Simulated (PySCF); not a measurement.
**CSe (SMILES [C][Se]) at SVWN5/cc-pVTZ**

What is the energy change on altering one bond length of CSe at SVWN5/cc-pVTZ? Input form: a Python script.

The calculation is run with PySCF 2.14.0.

4 further runs of the same task are left out: 4 set aside as unsound or not needed.

## (1) The structure to begin with

The species is CSe (2 atoms), meant as a singlet with charge 0. As SMILES, `[C][Se]`. The coordinates come from a PBE0-D4/def2-TZVP relaxation.

Bond lengths: C1–Se2 1.671 Å.

## (2) The energy at SVWN5/cc-pVTZ

input.py reads:

```python
from pyscf import gto, dft

system = gto.M(
    atom=[
    ('C', (0.000000, 0.000000, -0.008520)),
    ('Se', (-0.000000, -0.000000, 1.662780)),
],
    basis='cc-pvtz',
    max_memory=1860,
    verbose=3,
)

mf = dft.RKS(system, xc='svwn')
mf.grids.level = 5
mf.conv_tol = 1e-10
mf.kernel()
if not mf.converged:
    mf = mf.newton().run(mf.mo_coeff, mf.mo_occ)

e_final = mf.e_tot
print('E(%s) = %.9f' % ('SVWN5', e_final))
```

Command:

```bash
$ OMP_NUM_THREADS=1 python input.py
```

What it wrote:

```text
converged SCF energy = -2435.84983343154
E(SVWN5) = -2435.849833432
```

Run time: 3.9 s. Hardware: 1 thread of Arm Neoverse V2, shared host; peak memory 0.22 GiB.

## (3) The distorted shape, same level

start.xyz reads:

```xyz
2

C      0.000000     0.000000    -0.259220
Se     0.000000     0.000000     1.662780
```

input.py reads:

```python
from pyscf import gto, dft

mol = gto.Mole()
mol.atom = 'start.xyz'
mol.basis = 'cc-pvtz'
mol.max_memory = 1860
mol.charge = 0
mol.verbose = 3
mol.build()

mf = dft.RKS(mol)
mf.xc = 'svwn'
mf.conv_tol = 1e-10
mf.grids.level = 5
mf.kernel()
if not mf.converged:
    mf = mf.newton().run(mf.mo_coeff, mf.mo_occ)

e_tot = mf.e_tot
print('Final energy', e_tot)
```

Command:

```bash
$ OMP_NUM_THREADS=1 python input.py
```

What it wrote:

```text
converged SCF energy = -2435.81861018109
Final energy -2435.8186101810916
```

Run time: 3.9 s. Hardware: 1 thread of Arm Neoverse V2, shared host; peak memory 0.22 GiB.

## (4) Outcome

At SVWN5/cc-pVTZ:

| quantity | value |
| --- | --- |
| first shape: total energy | -2435.84983 Eh |
| first shape: dipole moment | 2.23 D |
| first shape: HOMO energy | -7.14 eV |
| first shape: LUMO energy | -3.63 eV |
| first shape: HOMO–LUMO gap | 3.51 eV |
| distorted shape: total energy | -2435.81861 Eh |
| distorted shape: dipole moment | 1.39 D |
| distorted shape: HOMO energy | -7.64 eV |
| distorted shape: LUMO energy | -4.41 eV |
| distorted shape: HOMO–LUMO gap | 3.22 eV |
| energy change with the C1–Se2 bond stretched from 1.671 to 1.922 Å | 0.850 eV |

**Reading.** With the C1–Se2 bond stretched from 1.671 to 1.922 Å the energy rises by 0.85 eV (82.0 kJ/mol). The first shape isn't relaxed at this level, so the change isn't measured from a minimum.
